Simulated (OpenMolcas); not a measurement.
# A workflow on C3H2F4 (2,3,3,3-tetrafluoropropene)

Wanted: a series of 9 runs (HF/ANO-L-MB, CASSCF(2,2)/ANO-L-VDZP, CASPT2[IPEA 0](2,2)/ANO-L-VDZP, MC-PDFT[trevPBE](2,2)/ANO-L-VDZP, MC-PDFT[tBLYP](1,2)/ANO-L-VDZP, PC-NEVPT2(2,2)/ANO-L-VDZP, CASPT2(2,2)/ANO-L-VDZP) of C3H2F4. 

The results are computed with OpenMolcas 26.06.

1 further run of the same task is left out (it didn't finish).

## (1) The structure to begin with

The species is C3H2F4 (9 atoms), meant as a singlet with charge 0. As SMILES, `C=C(F)C(F)(F)F`. Geometry: relaxed at PBE0-D4/def2-TZVP.

Bond lengths: C1–C2 1.315 Å, C2–F3 1.331 Å, C2–C4 1.505 Å, C4–F5 1.335 Å, C4–F6 1.332 Å, C4–F7 1.335 Å, C1–H8 1.082 Å, C1–H9 1.079 Å. Some angles: C1–C2–F3 123.0°, C1–C2–C4 125.9°, F3–C2–C4 111.1°, C2–C4–F5 110.9°, C2–C4–F6 111.2°, C2–C4–F7 110.9°, F5–C4–F6 108.1°, F5–C4–F7 107.4°, F6–C4–F7 108.1°, C2–C1–H8 120.5°.

## (2) The energy at HF/ANO-L-MB (run 1)

Contents of step1.inp:

```
&GATEWAY
 Coord
 9
 angstrom
 C        0.141300      -0.942200       1.073600
 C       -0.034700      -0.525700      -0.161700
 F       -0.225800      -1.353100      -1.186000
 C       -0.050500       0.909300      -0.615200
 F       -1.218900       1.216800      -1.184200
 F        0.143300       1.739700       0.407600
 F        0.905600       1.134000      -1.519800
 H        0.136100      -1.999400       1.302000
 H        0.292200      -0.225700       1.866800
 Basis
 ANO-L-MB
 Group
 NoSym

&SEWARD

&SCF
 PrOrbitals
 1 2

&LOCALISATION
 Occupied
 Freeze
 Pipek-Mezey

&LOCALISATION
 FileOrb
 $Project.LocOrb
 Virtual
 Pipek-Mezey
```

Launch:

```sh
$ export MOLCAS_MEM=1860
$ pymolcas step1.inp > step1.log
```

Log, cut to the lines that bear on the results:

```text
--- Start Module: gateway ---
[...]
--- Stop Module: gateway /rc=_RC_ALL_IS_WELL_ ---
[...]
      Basis functions           37
[...]
       Convergence after  10 Iterations
[...]
::    Total SCF energy                               -512.0064428163
[...]
      Total spin, S                                     0.0000000000
[...]
      Total electronic charge=   56.000000
      Total            charge=   -0.000000
[...]
      Dipole Moment (debye):
      Origin of the operator (angstrom)=   -0.0563    0.3777   -0.5211
                   X=  2.7166E-01               Y= -1.0548E+00               Z=  2.0025E+00           Total=  2.2795E+00
      Quadrupole Moment (debye*angstrom):
[...]
--- Start Module: localisation ---
[...]
--- Stop Module: localisation /rc=_RC_ALL_IS_WELL_ ---
--- Start Module: localisation ---
[...]
--- Stop Module: localisation /rc=_RC_ALL_IS_WELL_ ---
[...]
```

Run time: 8.1 s. Hardware: 1 thread of Intel Xeon Platinum 8259CL at 2.50GHz (Skylake/Cascade Lake), shared host; peak memory 0.37 GiB.

## (3) The excited states at CASSCF(2,2)/ANO-L-VDZP (RICD fitting, 2 states averaged) (run 2)

Contents of step2.input:

```
&GATEWAY
  Coord
  9
  angstrom
  C        0.141300      -0.942200       1.073600
  C       -0.034700      -0.525700      -0.161700
  F       -0.225800      -1.353100      -1.186000
  C       -0.050500       0.909300      -0.615200
  F       -1.218900       1.216800      -1.184200
  F        0.143300       1.739700       0.407600
  F        0.905600       1.134000      -1.519800
  H        0.136100      -1.999400       1.302000
  H        0.292200      -0.225700       1.866800
  Basis=ANO-L-MB
  Group=NoSym

&SEWARD

&RASSCF
  FileOrb=$CurrDir/step1.LocOrb
  Alter=2
  1 18 28
  1 29 35
  Spin=1
  Nactel=2 0 0
  Inactive=27
  Ras2=2
  CIRoot=2 2 1
  OrbListing=Nothing
>>> COPY $Project.RunFile RUNFIL1
>>> COPY $Project.RasOrb INPORB

&GATEWAY
  Coord
  9
  angstrom
  C        0.141300      -0.942200       1.073600
  C       -0.034700      -0.525700      -0.161700
  F       -0.225800      -1.353100      -1.186000
  C       -0.050500       0.909300      -0.615200
  F       -1.218900       1.216800      -1.184200
  F        0.143300       1.739700       0.407600
  F        0.905600       1.134000      -1.519800
  H        0.136100      -1.999400       1.302000
  H        0.292200      -0.225700       1.866800
  Basis=ANO-L-VDZP
  Group=NoSym
  RICD

&SEWARD
>>> COPY $Project.RunFile RUNFIL2

&EXPBAS

&RASSCF
  FileOrb=$Project.ExpOrb
  Spin=1
  Nactel=2 0 0
  Inactive=27
  Ras2=2
  CIRoot=2 2 1
  OrbListing=NoCore
  OrbAppear=Compact
```

Launch:

```sh
$ export MOLCAS_MEM=1860
$ pymolcas step2.input > step2.log
```

Log, cut to the lines that bear on the results:

```text
--- Start Module: gateway ---
[...]
--- Stop Module: gateway /rc=_RC_ALL_IS_WELL_ ---
[...]
      Basis functions           37
[...]
      Number of active orbitals                  2
[...]
      Spin quantum number                      0.0
[...]
      Active orbitals                            2
[...]
      Number of CSFs                             3
[...]
      Number of root(s) required                 2
[...]
      Convergence after 70 iterations
[...]
      printout of CI-coefficients larger than  0.05 for root  1
      energy=    -512.028845
      conf/sym  11     Coeff  Weight
             1  20   0.97277 0.94628
             2  ud  -0.13181 0.01737
             3  02  -0.19065 0.03635
[...]
      Natural orbitals and occupation numbers for root  1
      sym 1:   1.921533   0.078467
      Natural orbitals and occupation numbers for root  2
      sym 1:   1.146680   0.853320
      ************************************************************************************************************************
      *                                                    Final results                                                     *
[...]
::    RASSCF root number  1 Total energy:   -512.02884528
::    RASSCF root number  2 Total energy:   -511.62609502
[...]
      Basis functions          108
[...]
--- Start Module: expbas ---
[...]
--- Stop Module: expbas /rc=_RC_ALL_IS_WELL_ ---
--- Start Module: rasscf ---
[...]
      Convergence after 15 iterations
[...]
      Natural orbitals and occupation numbers for root  1
      sym 1:   1.955393   0.044607
      Natural orbitals and occupation numbers for root  2
      sym 1:   1.013874   0.986126
      ************************************************************************************************************************
      *                                                    Final results                                                     *
[...]
::    RASSCF root number  1 Total energy:   -512.68699435
::    RASSCF root number  2 Total energy:   -512.33630327
[...]
      Total electronic charge=   56.000000
      Total            charge=   -0.000000
[...]
      Dipole Moment (debye):
      Origin of the operator (angstrom)=   -0.0563    0.3777   -0.5211
                   X=  1.9195E-01               Y= -1.4566E+00               Z=  1.5775E+00           Total=  2.1557E+00
      Quadrupole Moment (debye*angstrom):
[...]
--- Stop Module: rasscf /rc=_RC_ALL_IS_WELL_ ---
[...]
```

It took 30 s on 1 thread of Intel Xeon Platinum 8259CL at 2.50GHz (Skylake/Cascade Lake), shared host; peak memory 0.37 GiB.

Runs 3 to 8 aren't shown in full; the table further down has their settings and results.

## (4) The vertical excitations at CASPT2(2,2)/ANO-L-VDZP (RICD fitting, fock type G1, ipea shift 0.25 Eh, pt2 variant SS, 2 states averaged) (run 9)

Contents of step9.inp:

```
&GATEWAY
Coord
9
angstrom
C        0.141300      -0.942200       1.073600
C       -0.034700      -0.525700      -0.161700
F       -0.225800      -1.353100      -1.186000
C       -0.050500       0.909300      -0.615200
F       -1.218900       1.216800      -1.184200
F        0.143300       1.739700       0.407600
F        0.905600       1.134000      -1.519800
H        0.136100      -1.999400       1.302000
H        0.292200      -0.225700       1.866800
Basis=ANO-L-VDZP
Group=NoSym
RICD
&SEWARD
&RASSCF
FileOrb=$CurrDir/step2.RasOrb
Spin=1
Nactel=2 0 0
Inactive=27
Ras2=2
CIRoot=2 2 1
OrbListing=NoCore
OrbAppear=Compact
&CASPT2
Multistate=all
NoMultistate
Imaginary=0.2
FockType=G1
```

Launch:

```sh
$ export MOLCAS_MEM=1860
$ pymolcas step9.inp > step9.log
```

Log, cut to the lines that bear on the results:

```text
--- Start Module: gateway ---
[...]
--- Stop Module: gateway /rc=_RC_ALL_IS_WELL_ ---
[...]
      Basis functions          108
[...]
--- Start Module: rasscf ---
[...]
      Number of active orbitals                  2
[...]
      Spin quantum number                      0.0
[...]
      Active orbitals                            2
[...]
      Number of CSFs                             3
[...]
      Number of root(s) required                 2
[...]
      Convergence after  4 iterations
[...]
      printout of CI-coefficients larger than  0.05 for root  1
      energy=    -512.686993
      conf/sym  11     Coeff  Weight
             1  20   0.98873 0.97758
             3  02  -0.14927 0.02228
[...]
      Natural orbitals and occupation numbers for root  1
      sym 1:   1.955398   0.044602
      Natural orbitals and occupation numbers for root  2
      sym 1:   1.013992   0.986008
      ************************************************************************************************************************
      *                                                    Final results                                                     *
[...]
::    RASSCF root number  1 Total energy:   -512.68699344
::    RASSCF root number  2 Total energy:   -512.33630420
[...]
      Total electronic charge=   56.000000
      Total            charge=   -0.000000
[...]
      Dipole Moment (debye):
      Origin of the operator (angstrom)=   -0.0563    0.3777   -0.5211
                   X=  1.9204E-01               Y= -1.4565E+00               Z=  1.5772E+00           Total=  2.1554E+00
      Quadrupole Moment (debye*angstrom):
[...]
--- Stop Module: rasscf /rc=_RC_ALL_IS_WELL_ ---
[...]
--- Start Module: caspt2 ---
[...]
 ###    WARNING: User-modified 0th-order Hamiltonian!                        ###
 ###############################################################################
[...]
      Total energy:            -513.5649128105
[...]
      Reference weight:           0.73723
[...]
::    CASPT2 Root  1     Total energy:   -513.84698269
::    CASPT2 Root  2     Total energy:   -513.56491281
[...]
--- Stop Module: caspt2 /rc=_RC_ALL_IS_WELL_ ---
[...]
```

Run time: 19 s. Hardware: 1 thread of Intel Xeon Platinum 8259CL at 2.50GHz (Skylake/Cascade Lake), shared host; peak memory 0.11 GiB.

## (5) The series

| run | level | integral approximation | task | partner | energy (Eh) | dipole moment (D) of the reference | wall time |
| --- | --- | --- | --- | --- | --- | --- | --- |
| 1 | HF/ANO-L-MB | none | energy | base | -512.006443 | 2.28 | 8.1 s |
| 2 | CASSCF(2,2)/ANO-L-VDZP (RICD fitting, 2 states averaged) | RICD | excited | base | -512.686994 | 2.90 | 30 s |
| 3 | CASPT2[IPEA 0](2,2)/ANO-L-VDZP (RICD fitting, ipea shift 0 Eh, pt2 variant XMS, real shift 0.2 Eh, 2 states averaged) | RICD | excited | base | -513.849673 | 2.90 | 19 s |
| 4 | MC-PDFT[trevPBE](2,2)/ANO-L-VDZP (RICD fitting, 2 states averaged) | RICD | excited | rattled | -514.770789 | 4.78 | 30 s |
| 5 | MC-PDFT[tBLYP](1,2)/ANO-L-VDZP (RICD fitting, 2 states averaged) | RICD | excited | cation | -514.522851 | – | 20 s |
| 6 | CASPT2[IPEA 0](2,2)/ANO-L-VDZP (RICD fitting, fock type G2, ipea shift 0 Eh, pt2 variant XDW, real shift 0.1 Eh) | RICD | excited | base | -513.846080 | 2.90 | 20 s |
| 7 | PC-NEVPT2(2,2)/ANO-L-VDZP (RICD fitting, pt2 variant QD-PC-NEVPT2, 2 states averaged) | RICD | excited | base | -513.847961 | 2.90 | 15 s |
| 8 | CASSCF(2,2)/ANO-L-VDZP (RICD fitting, 2 states averaged, root 1) | RICD | gradient | base | -512.686993 | 2.90 | 38 s |
| 9 | CASPT2(2,2)/ANO-L-VDZP (RICD fitting, fock type G1, ipea shift 0.25 Eh, pt2 variant SS, 2 states averaged) | RICD | excited | base | -513.846983 | 2.90 | 19 s |

## (6) Summary of results

| quantity | value |
| --- | --- |
| run 9, CASPT2(2,2)/ANO-L-VDZP: energy of the lowest of 2 roots | -513.84698 Eh |
| run 9, CASPT2(2,2)/ANO-L-VDZP: dipole moment (CASSCF density) | 2.90 D |
| run 9, CASPT2(2,2)/ANO-L-VDZP: lowest excitation energy within this active space | 7.68 eV |

In run 1 the basis is minimal, so the values are rough. All runs together took 3.3 min, the longest 38 s.
